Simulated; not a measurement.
# ZrSi2: a trial structure relaxed, part 2 of 2

Where does ZrSi2 go from the start given, rutile type (P4_2/mnm, No. 136)?

DFT PBE, scalar-relativistic, plane waves, PAW.

## (4) The relaxation

Contents of input.yaml:

```yaml
crystal:
  lattice:
    - [7.1415655669, 0.0, 0.0]
    - [0.0, 7.1415655669, 0.0]
    - [0.0, 0.0, 2.8249930337]
  atoms:
    - { symbol: Zr, position: [0.0, 0.0, 0.0] }
    - { symbol: Zr, position: [0.5, 0.5, 0.5] }
    - { symbol: Si, position: [0.2660680207, 0.2660680207, 0.0] }
    - { symbol: Si, position: [0.2339319793, 0.7660680207, 0.5] }
    - { symbol: Si, position: [0.7339319793, 0.7339319793, 0.0] }
    - { symbol: Si, position: [0.7660680207, 0.2339319793, 0.5] }
basis:
  ecutwfc: 420
kpoints:
  mp_grid: { grid: [6, 6, 14] }
hamiltonian:
  xc: pbe
scf:
  occupations: { method: gaussian, width: 0.1 }
output:
  forces: true
  stress: true
  eigenvalues: true
relax:
  adjacent_minimum: "off"
  f_tol: 0.01
  max_steps: 80
  cell: { stress_tol: 0.05 }
```

On the command line:

```bash
dft run input.yaml --threads 1 --pin off --max-ram 2560MiB --backend cpu --events-out ev --progress --plain --runs-dir out
```

Log:

```text
Warning: RAYON_NUM_THREADS=1 ignored (pool sized by the plan → 1); use --threads N
Engine: dft, aarch64-unknown-linux-gnu
Pseudopotentials: kind: paw
Pseudopotential: Zr, paw, valence charge 12, recommended cutoff 420 eV (normal), Zr.paw
Pseudopotential: Si, paw, valence charge 4, recommended cutoff 420 eV (normal), Si.paw
Functional definition: PBE
  parameter kappa = 0.804
  parameter beta = 0.06672455060314922
  exchange = pbe_x(kappa = kappa, mu = beta*pi^2/3)
  correlation = pbe_c(beta = beta)
Crystal: 6 atoms, lattice volume = 144.080 Å³
Basis set: ecut = 420 eV, 2805 PW (Γ), exchange–correlation on 96×96×40 points (8 copies of the dense FFT grid, shifted against one another)
Bands: 26, of which v1, the nominal top of the filled ones, is band 20 counted from 1 (19 counted from 0)
Symmetry: 16 space group operations
Space group: P42/mnm (ITA 136), of the structure as read, at distance tolerance 5.2e-5 Å
k-points: 80 of 504
Non-local potential: Zr, projectors of the file, l = 0: 3, l = 1: 2, l = 2: 2, l = 3: 2
Non-local potential: Si, projectors of the file, l = 0: 2, l = 1: 2, l = 2: 2
PAW form: soft (Blöchl's): semilocal exchange-correlation on the pseudo side does not see the compensation charge
PAW one-centre angular grid: Zr, 590 points (default); XC on 64 Gauss nodes
PAW one-centre angular grid: Si, 110 points (default); XC on 64 Gauss nodes
Initial density: superposition of atomic densities (neutral atoms: chi_scale 0, normalization atom), corrected by the library's trained network
Initial wavefunctions: pseudopotential atomic-orbital guess
Functional: x = pbe(κ = 0.804, μ = 0.2195149727645171), c = pbe(β = 0.06672455060314922)
SCF iter   1: F=—  HF=-10908.297697 eV  |F-HF|=—  |Δ(HF+E_count)|=         —  Δρ=3.80e-3  dr2=2.04e-2  ethr=1.77e-3  ⟨swp⟩=5.5  Hψ=9855  notcnv=0
preconditioner: auto → LDOS  [metal: Δε(μ)=0.007 eV  Ē_g=5.041 eV  σ=0.100 eV  W_gap=0.04  n_scr=20 (ndim 8)  ℏωp=15.2 eV  f_vac=0.019  D(μ)=4.41/eV (n_scr^D=22)  β→1.0]
SCF iter   2: F=—  HF=-10908.296152 eV  |F-HF|=—  |Δ(HF+E_count)|=   1.55e-3  Δρ=1.39e-3  dr2=1.98e-3  ethr=5.11e-5  ⟨swp⟩=2.0  Hψ=4345  notcnv=0
SCF iter   3: F=—  HF=-10908.296226 eV  |F-HF|=—  |Δ(HF+E_count)|=   7.36e-5  Δρ=3.09e-4  dr2=1.91e-4  ethr=4.96e-6  ⟨swp⟩=2.0  Hψ=3626  notcnv=0
SCF iter   4: F=—  HF=-10908.296261 eV  |F-HF|=—  |Δ(HF+E_count)|=   3.53e-5  Δρ=1.03e-4  dr2=1.95e-5  ethr=4.78e-7  ⟨swp⟩=2.0  Hψ=2973  notcnv=0
SCF iter   5: F=—  HF=-10908.296347 eV  |F-HF|=—  |Δ(HF+E_count)|=   8.64e-5  Δρ=2.32e-5  dr2=7.60e-7  ethr=4.88e-8  ⟨swp⟩=2.1  Hψ=3044  notcnv=0
SCF iter   6: F=-10908.296348 eV  HF=-10908.296348 eV  |F-HF|=1.67e-8  |Δ(HF+E_count)|=   5.01e-7  Δρ=4.12e-6  dr2=2.61e-8  ethr=2.50e-10  ⟨swp⟩=8.4  Hψ=10301  notcnv=0
SCF 1 converged in 6 iterations: F = -10908.296348 eV  dr2 = 2.61e-8
relax step   1: F+E_penalty+E_count = -10908.29634778 eV  Δ(F+E_penalty+E_count) = +0.000e0 eV  max|allowed force component| = 8.862e-3 eV/Å  Δτ_max = 0.0000 Å  P = -0.126 GPa  Ω = 144.080 Å³  (6 SCF iters, dr2 threshold 1.00e-7 eV, accepted)
Crystal: 6 atoms, lattice volume = 143.731 Å³
Basis set: ecut = 420 eV, 2825 PW (Γ), exchange–correlation on 96×96×40 points (8 copies of the dense FFT grid, shifted against one another)
Initial density: handed on by an earlier stage of this run
Initial wavefunctions: those handed on with the density
iter 1 solved again at ethr=6.59e-5 eV; its pass at ethr=3.10e-3 eV (dr2=2.64e-2 eV) is discarded
SCF iter   1: F=—  HF=-10908.366556 eV  |F-HF|=—  |Δ(HF+E_count)|=         —  Δρ=3.92e-3  dr2=2.75e-2  ethr=6.59e-5  ⟨swp⟩=1.4  Hψ=12702  notcnv=0
preconditioner: auto → LDOS  [metal: Δε(μ)=0.007 eV  Ē_g=5.134 eV  σ=0.100 eV  W_gap=0.04  n_scr=20 (ndim 8)  ℏωp=15.2 eV  f_vac=0.019  D(μ)=4.13/eV (n_scr^D=20)  β→1.0]
SCF iter   2: F=—  HF=-10908.359182 eV  |F-HF|=—  |Δ(HF+E_count)|=   7.37e-3  Δρ=1.19e-3  dr2=1.11e-3  ethr=6.59e-5  ⟨swp⟩=2.8  Hψ=3790  notcnv=0
SCF iter   3: F=—  HF=-10908.359419 eV  |F-HF|=—  |Δ(HF+E_count)|=   2.37e-4  Δρ=2.49e-4  dr2=9.61e-5  ethr=2.78e-6  ⟨swp⟩=2.0  Hψ=3694  notcnv=0
SCF iter   4: F=—  HF=-10908.359494 eV  |F-HF|=—  |Δ(HF+E_count)|=   7.55e-5  Δρ=5.93e-5  dr2=6.31e-6  ethr=2.40e-7  ⟨swp⟩=3.0  Hψ=3878  notcnv=0
SCF iter   5: F=-10908.359494 eV  HF=-10908.359494 eV  |F-HF|=6.94e-9  |Δ(HF+E_count)|=   7.13e-8  Δρ=1.50e-5  dr2=3.78e-7  ethr=1.50e-9  ⟨swp⟩=7.4  Hψ=10581  notcnv=0
SCF 2 converged in 5 iterations: F = -10908.359494 eV  dr2 = 3.78e-7
relax step   2: F+E_penalty+E_count = -10908.35949435 eV  Δ(F+E_penalty+E_count) = -6.315e-2 eV  max|allowed force component| = 1.214e-2 eV/Å  Δτ_max = 0.0156 Å  P = -0.317 GPa  Ω = 143.731 Å³  energy of the carried Pulay correction = +9.092e-5 eV  (5 SCF iters, dr2 threshold 6.00e-7 eV, accepted)
Crystal: 6 atoms, lattice volume = 142.369 Å³
Basis set: ecut = 420 eV, 2809 PW (Γ), exchange–correlation on 96×96×40 points (8 copies of the dense FFT grid, shifted against one another)
iter 1 solved again at ethr=1.92e-5 eV; its pass at ethr=3.10e-3 eV (dr2=7.67e-3 eV) is discarded
SCF iter   1: F=—  HF=-10908.361726 eV  |F-HF|=—  |Δ(HF+E_count)|=         —  Δρ=1.22e-3  dr2=8.09e-3  ethr=1.92e-5  ⟨swp⟩=2.2  Hψ=11191  notcnv=0
preconditioner: auto → LDOS  [metal: Δε(μ)=0.012 eV  Ē_g=5.172 eV  σ=0.100 eV  W_gap=0.07  n_scr=20 (ndim 8)  ℏωp=15.2 eV  f_vac=0.016  D(μ)=3.95/eV (n_scr^D=20)  β→1.0]
SCF iter   2: F=—  HF=-10908.359960 eV  |F-HF|=—  |Δ(HF+E_count)|=   1.77e-3  Δρ=3.60e-4  dr2=1.50e-4  ethr=1.92e-5  ⟨swp⟩=2.1  Hψ=2840  notcnv=0
SCF iter   3: F=—  HF=-10908.360068 eV  |F-HF|=—  |Δ(HF+E_count)|=   1.08e-4  Δρ=1.13e-4  dr2=3.56e-5  ethr=3.75e-7  ⟨swp⟩=2.2  Hψ=3443  notcnv=0
SCF iter   4: F=—  HF=-10908.360059 eV  |F-HF|=—  |Δ(HF+E_count)|=   9.00e-6  Δρ=2.76e-5  dr2=3.17e-6  ethr=8.91e-8  ⟨swp⟩=2.3  Hψ=2915  notcnv=0
SCF iter   5: F=-10908.360058 eV  HF=-10908.360058 eV  |F-HF|=4.50e-8  |Δ(HF+E_count)|=   5.89e-7  Δρ=4.80e-6  dr2=9.06e-8  ethr=1.50e-9  ⟨swp⟩=6.7  Hψ=9472  notcnv=0
SCF 3 converged in 5 iterations: F = -10908.360058 eV  dr2 = 9.06e-8
relax step   3: F+E_penalty+E_count = -10908.36005805 eV  Δ(F+E_penalty+E_count) = -5.637e-4 eV  max|allowed force component| = 1.562e-2 eV/Å  Δτ_max = 0.0009 Å  P = +0.327 GPa  Ω = 142.369 Å³  energy of the carried Pulay correction = +2.542e-4 eV  (5 SCF iters, dr2 threshold 6.00e-7 eV, accepted)
Crystal: 6 atoms, lattice volume = 143.048 Å³
iter 1 solved again at ethr=4.20e-6 eV; its pass at ethr=3.10e-3 eV (dr2=1.68e-3 eV) is discarded
SCF iter   1: F=—  HF=-10908.361061 eV  |F-HF|=—  |Δ(HF+E_count)|=         —  Δρ=5.35e-4  dr2=1.72e-3  ethr=4.20e-6  ⟨swp⟩=1.8  Hψ=10510  notcnv=0
preconditioner: auto → LDOS  [metal: Δε(μ)=0.002 eV  Ē_g=5.162 eV  σ=0.100 eV  W_gap=0.01  n_scr=20 (ndim 8)  ℏωp=15.2 eV  f_vac=0.018  D(μ)=4.16/eV (n_scr^D=20)  β→1.0]
SCF iter   2: F=—  HF=-10908.360693 eV  |F-HF|=—  |Δ(HF+E_count)|=   3.67e-4  Δρ=1.56e-4  dr2=3.06e-5  ethr=4.20e-6  ⟨swp⟩=2.1  Hψ=2851  notcnv=0
SCF iter   3: F=—  HF=-10908.360779 eV  |F-HF|=—  |Δ(HF+E_count)|=   8.58e-5  Δρ=5.59e-5  dr2=8.96e-6  ethr=7.65e-8  ⟨swp⟩=2.2  Hψ=3351  notcnv=0
SCF iter   4: F=—  HF=-10908.360777 eV  |F-HF|=—  |Δ(HF+E_count)|=   2.30e-6  Δρ=1.50e-5  dr2=1.04e-6  ethr=2.24e-8  ⟨swp⟩=2.3  Hψ=2921  notcnv=0
SCF iter   5: F=-10908.360777 eV  HF=-10908.360777 eV  |F-HF|=3.20e-8  |Δ(HF+E_count)|=   1.94e-7  Δρ=3.17e-6  dr2=4.78e-8  ethr=1.15e-9  ⟨swp⟩=5.6  Hψ=8374  notcnv=0
SCF 4 converged in 5 iterations: F = -10908.360777 eV  dr2 = 4.78e-8
relax step   4: F+E_penalty+E_count = -10908.36077667 eV  Δ(F+E_penalty+E_count) = -7.186e-4 eV  max|allowed force component| = 7.338e-4 eV/Å  Δτ_max = 0.0011 Å  P = -0.005 GPa  Ω = 143.048 Å³  energy of the carried Pulay correction = +1.742e-4 eV  (5 SCF iters, dr2 threshold 4.60e-7 eV, accepted)
Basis set: ecut = 420 eV, 2809 PW (Γ), exchange–correlation on 100×100×40 points (8 copies of the dense FFT grid, shifted against one another)
Initial wavefunctions: pseudopotential atomic-orbital guess (no wavefunctions were taken with the density)
iter 1 solved again at ethr=3.68e-8 eV; its pass at ethr=3.10e-3 eV (dr2=1.47e-5 eV) is discarded
SCF iter   1: F=—  HF=-10908.360736 eV  |F-HF|=—  |Δ(HF+E_count)|=         —  Δρ=3.50e-5  dr2=2.32e-7  ethr=3.68e-8  ⟨swp⟩=4.1  Hψ=16660  notcnv=0
preconditioner: auto → LDOS  [metal: Δε(μ)=0.007 eV  Ē_g=5.159 eV  σ=0.100 eV  W_gap=0.04  n_scr=20 (ndim 8)  ℏωp=15.2 eV  f_vac=0.018  D(μ)=4.11/eV (n_scr^D=20)  β→1.0]
SCF iter   2: F=—  HF=-10908.360777 eV  |F-HF|=—  |Δ(HF+E_count)|=   4.07e-5  Δρ=3.52e-6  dr2=9.35e-9  ethr=5.79e-10  ⟨swp⟩=2.0  Hψ=3703  notcnv=0
SCF iter   3: F=—  HF=-10908.360777 eV  |F-HF|=—  |Δ(HF+E_count)|=   1.25e-9  Δρ=7.44e-7  dr2=7.27e-10  ethr=2.34e-11  ⟨swp⟩=2.0  Hψ=3684  notcnv=0
SCF iter   4: F=-10908.360777 eV  HF=-10908.360777 eV  |F-HF|=1.27e-11  |Δ(HF+E_count)|=  4.18e-11  Δρ=1.64e-7  dr2=5.08e-11  ethr=1.00e-12  ⟨swp⟩=6.8  Hψ=9506  notcnv=0
SCF 5 converged in 4 iterations: F = -10908.360777 eV  dr2 = 5.08e-11
relax step   5: F+E_penalty+E_count = -10908.36077653 eV  Δ(F+E_penalty+E_count) = +1.468e-7 eV  max|allowed force component| = 7.521e-4 eV/Å  Δτ_max = 0.0000 Å  P = -0.005 GPa  Ω = 143.048 Å³  stress off target by 1.46e-2 GPa  SCF on the basis re-selected at this cell (its energy is not comparable with the rows above)  (4 SCF iters)
basis re-selected at this cell: Δ(F+E_penalty+E_count) = +1.468e-7 eV, ΔP = +0.000 GPa vs the last step (what re-selecting the basis moved, of the pressure what is left beyond the Pulay correction that the steps carried, after the strain that the cell walked since its last selection, with what the two solves' SCF thresholds leave and, on support functions, any second-order correction that the steps lacked; it is no measure of the basis error at this ecutwfc). The dense FFT grid was sized anew with the basis: this SCF ran on 50×50×20 points, the steps before it on 48×48×20, so part of this shift can come from that change (see relax.cell in the input reference). This SCF's stress stands 1.46e-2 GPa from its target on what of the cell is left free (relax.cell.stress_tol is 5.00e-2 GPa) and its largest allowed force component is 7.52e-4 eV/Å (relax.f_tol is 1.00e-2 eV/Å): within both
SCF converged after 4 iterations
Free energy (F): -10908.360777 eV
Harris-Foulkes:  -10908.360777 eV  (|F-HF|=1.27e-11)
Internal energy: -10908.340239 eV  (E = F + TS)
E sigma→0 (E₀):  -10908.350508 eV
Entropy (-TS):   -0.020537 eV (-3.423 meV/atom)
Fermi energy:    7.329369 eV
--- Per-component energies (eV) ---
  E_band       = -299.739588
  E_kinetic    = 822.686834
  E_local      = -2455.166631  (includes V_loc(G=0)·N_el)
  E_nonlocal   = 265.045631
  E_hartree    = 901.231772
  E_xc         = -541.731225
  E_vxc        = -565.496621  (∫ρ·V_xc dr)
  E_paw        = -7957.443266  (= ΣΔE_a)
  E_vpaw       = -169.272647  (= ΣTr[D̂ρ^β])
  E_aug_tail   = 0.000080  (compensation charges beyond the density's cutoff)
  E_ewald      = -1942.963435
  E_smearing   = -0.020537  (= −TS)
  E_closure    = -0.000000  (closes the sum)
  Σ components = -10908.360777   (vs F -10908.360777, Δ=0.00e0)
--- Forces (eV/Å), atoms counted from 1 ---
  atom   1  Zr     0.00000000     0.00000000     0.00000000
  atom   2  Zr     0.00000000     0.00000000     0.00000000
  atom   3  Si     0.00075214     0.00075214     0.00000000
  atom   4  Si    -0.00075214     0.00075214     0.00000000
  atom   5  Si    -0.00075214    -0.00075214     0.00000000
  atom   6  Si     0.00075214    -0.00075214     0.00000000
  max |Σ_I F_I| component: 5.20e-18 eV/Å
--- Stress (GPa, compression-positive) ---
       -0.000250       0.000000       0.000000
        0.000000      -0.000250       0.000000
        0.000000       0.000000      -0.014610
  P = ⅓ Tr σ = -0.0050 GPa (-0.050 kbar)
--- Band table (eV; the first three rows and the last of 80) ---
  k-point 0: bands = ["-40.9044", "-40.9041", "-19.0760", "-19.0760", "-19.0215", "-19.0215", "-17.9643", "-17.9642", "-2.2940", "-0.8164", "-0.8164", "-0.7256", "2.8283", "3.5484", "4.8551", "5.0882", "5.0882", "6.0595", "6.1918", "7.2861", "8.3676", "8.3676", "9.5901", "10.7142", "10.7234", "10.7838"]
  k-point 1: bands = ["-40.8908", "-40.8904", "-19.0618", "-19.0618", "-19.0088", "-19.0088", "-18.0739", "-18.0739", "-2.1888", "-0.7333", "-0.7333", "-0.6274", "2.9638", "3.6423", "4.9748", "5.1222", "5.1222", "6.2972", "6.4108", "7.3638", "8.3673", "8.3673", "9.6586", "10.7504", "10.7695", "10.8694"]
  k-point 2: bands = ["-40.8523", "-40.8520", "-19.0216", "-19.0216", "-18.9729", "-18.9729", "-18.3733", "-18.3731", "-1.8772", "-0.4862", "-0.4862", "-0.3349", "3.3388", "3.9232", "5.2005", "5.2005", "5.2698", "7.0016", "7.0140", "7.5925", "8.3076", "8.3076", "9.8535", "10.2976", "10.2976", "10.5440"]
  k-point 79: bands = ["-40.6196", "-40.6196", "-19.9394", "-19.9394", "-18.7786", "-18.7786", "-18.7573", "-18.7573", "2.0312", "2.0312", "2.6343", "2.6343", "3.6950", "3.6950", "3.7738", "3.7738", "6.3306", "6.3306", "7.1855", "7.1855", "7.2371", "7.2371", "8.4465", "8.4465", "9.8637", "9.8637"]
--- Relaxed structure (4 steps of the walk, 4 accepted, 1 SCFs on fresh bases) ---
  F+E_penalty+E_count = -10908.36077653 eV   max|allowed force component| = 7.521e-4 eV/Å   (the final SCF, on the basis selected at the relaxed cell)
  cell:  # Å, volume = 143.0481 Å³
    - [7.249427578566351, 1.0494437348513353e-33, 0.0]
    - [1.0494437348513353e-33, 7.249427578566351, 0.0]
    - [0.0, 0.0, 2.72191574299211]
  atoms:
    - { symbol: Zr, position: [-8.096840297021051e-20, -3.542367629946824e-20, 0.0] }
    - { symbol: Zr, position: [0.5, 0.5, 0.5] }
    - { symbol: Si, position: [0.2645045467494041, 0.2645045467494041, 0.0] }
    - { symbol: Si, position: [0.23549545325059598, 0.7645045467494042, 0.5] }
    - { symbol: Si, position: [0.735495453250596, 0.735495453250596, 0.0] }
    - { symbol: Si, position: [0.7645045467494042, 0.23549545325059598, 0.5] }
```

Wall time 99 s (1 thread of Arm Neoverse V1, shared host); peak memory 0.54 GiB.

The steps of the relaxation:

```
step  E - E(step 1) (eV/cell)  largest force component (eV/Å)  pressure (GPa)  volume (Å³)
   1                   0.0000                          0.0089           -0.13       144.08
   2                  -0.0631                          0.0121           -0.32       143.73
   3                  -0.0637                          0.0156            0.33       142.37
   4                  -0.0644                          0.0007           -0.01       143.05
   5                  -0.0644                          0.0008           -0.01       143.05
```

Step 1 is the start. Step 5 repeats the geometry before it on a plane-wave basis chosen anew for that cell, so its energy need not be comparable with the rows above.

|  | before | after | change |
| --- | --- | --- | --- |
| a (Å) | 7.142 | 7.249 | +1.5 % |
| b (Å) | 7.142 | 7.249 | +1.5 % |
| c (Å) | 2.825 | 2.722 | -3.6 % |
| volume (Å³/atom) | 24.01 | 23.84 | -0.7 % |
| shortest distance (Å) | 2.687 | 2.712 | +0.9 % |
| space group (0.01 Å) | P4_2/mnm | P4_2/mnm | same |

Forces and stress were held to the start's 16 operations: a distortion of lower symmetry was not tested.

## (5) Variant: hubbard.sites [{species: Zr, l: d, u_eff: 8.0}], hubbard.double_counting fll

Contents of input.yaml:

```yaml
crystal:
  lattice:
    - [7.2494275786, 0.0, 0.0]
    - [0.0, 7.2494275786, 0.0]
    - [0.0, 0.0, 2.721915743]
  atoms:
    - { symbol: Zr, position: [0.0, 0.0, 0.0] }
    - { symbol: Zr, position: [0.5, 0.5, 0.5] }
    - { symbol: Si, position: [0.2645045467, 0.2645045467, 0.0] }
    - { symbol: Si, position: [0.2354954533, 0.7645045467, 0.5] }
    - { symbol: Si, position: [0.7354954533, 0.7354954533, 0.0] }
    - { symbol: Si, position: [0.7645045467, 0.2354954533, 0.5] }
basis:
  ecutwfc: 420
kpoints:
  mp_grid: { grid: [6, 6, 14] }
hamiltonian:
  xc: pbe
  hubbard: { sites: [{ species: Zr, l: d, u_eff: 8.0 }], double_counting: fll }
scf:
  occupations: { method: gaussian, width: 0.1 }
output:
  forces: true
  eigenvalues: true
  stress: true
```

On the command line:

```bash
dft run input.yaml --threads 1 --pin off --max-ram 2560MiB --backend cpu --events-out ev --progress --plain --runs-dir out
```

Log, cut to the lines that bear on the results:

```text
Warning: RAYON_NUM_THREADS=1 ignored (pool sized by the plan → 1); use --threads N
Zr: projections on atomic orbitals take those of the free atom [Ar 3d10] 4s2 4p6 4d2 5s2, of charge +0.00 (hamiltonian.pseudopotentials.projection_atoms); the dataset's partial waves leave at most 4.4e-6 of an orbital's norm unspanned inside its sphere
Si: projections on atomic orbitals take those of the free atom [Ne] 3s2 3p2, of charge +0.00 (hamiltonian.pseudopotentials.projection_atoms); the dataset's partial waves leave at most 6.1e-8 of an orbital's norm unspanned inside its sphere
[...]
[... 4 set-up lines as earlier in the session ...]
[...]
Crystal: 6 atoms, lattice volume = 143.048 Å³
[...]
SCF iter  10: F=-10892.661808 eV  HF=-10892.661808 eV  |F-HF|=3.57e-8  |Δ(HF+E_count)|=   4.14e-7  Δρ=4.87e-6  dr2=2.17e-8  ethr=2.50e-10  ⟨swp⟩=9.0  Hψ=11318  notcnv=0
[...]
SCF converged after 10 iterations
Free energy (F): -10892.661808 eV
[...]
E sigma→0 (E₀):  -10892.654850 eV
Entropy (-TS):   -0.013916 eV (-2.319 meV/atom)
Fermi energy:    7.790204 eV
[...]
--- Forces (eV/Å), atoms counted from 1 ---
  atom   1  Zr     0.00000000    -0.00000000     0.00000000
  atom   2  Zr     0.00000000     0.00000000     0.00000000
  atom   3  Si    -0.22124388    -0.22124388     0.00000000
  atom   4  Si     0.22124388    -0.22124388     0.00000000
  atom   5  Si     0.22124388     0.22124388     0.00000000
  atom   6  Si    -0.22124388     0.22124388     0.00000000
[...]
--- Stress (GPa, compression-positive) ---
        6.194139       0.000000       0.000000
        0.000000       6.194139       0.000000
        0.000000       0.000000      16.878379
  P = ⅓ Tr σ = 9.7556 GPa (97.556 kbar)
--- Band table (eV; the first three rows and the last of 80) ---
[... band rows left out ...]
[...]
Occupation matrices written to <dir>
```

Wall time 32 s (1 thread of Arm Neoverse V1, shared host); peak memory 0.74 GiB.

| run | ending | energy change | pressure (GPa) | gap (eV) | force (eV/Å) | cycles | time |
| --- | --- | --- | --- | --- | --- | --- | --- |
| step 4 | converged | 0 | 0.0 | 0.00 | 0.00 | - | 99 s |
| variant | converged | +2.62 eV/atom (U changed: no physical gain or loss) | 9.8 | 0.00 | 0.31 | 10 | 32 s |

Changing the Hubbard U moves the energy by +2.62 eV/atom, and the pressure goes from 0.0 to 9.8 GPa and the largest force goes from 0.00 to 0.31 eV/Å. The U term adds an energy of its own, so the shift says nothing about which run is better.

## (6) Results

The summary covers parts 1 to 2. Changes of volume or cell count from the first structure of part 1.

Formation energies count from the elements, computed with the same settings in runs not shown here.

```
                          quantity                                                                      value
                              cell  a = 7.249 Å, b = 7.249 Å, c = 2.722 Å, α = 90.00°, β = 90.00°, γ = 90.00°
                       space group                                                         P4_2/mnm (No. 136)
                            volume                                                              23.84 Å³/atom
                   gap on the mesh                                                               none (metal)
formation energy from the elements                                                             +0.426 eV/atom
```

What this shows: The space group stayed P4_2/mnm, and from the first guess the volume went from 17.25 to 23.84 Å³/atom. The formation energy of +0.43 eV/atom is positive, so the elements lie lower than this structure; another structure of the compound can lie lower.
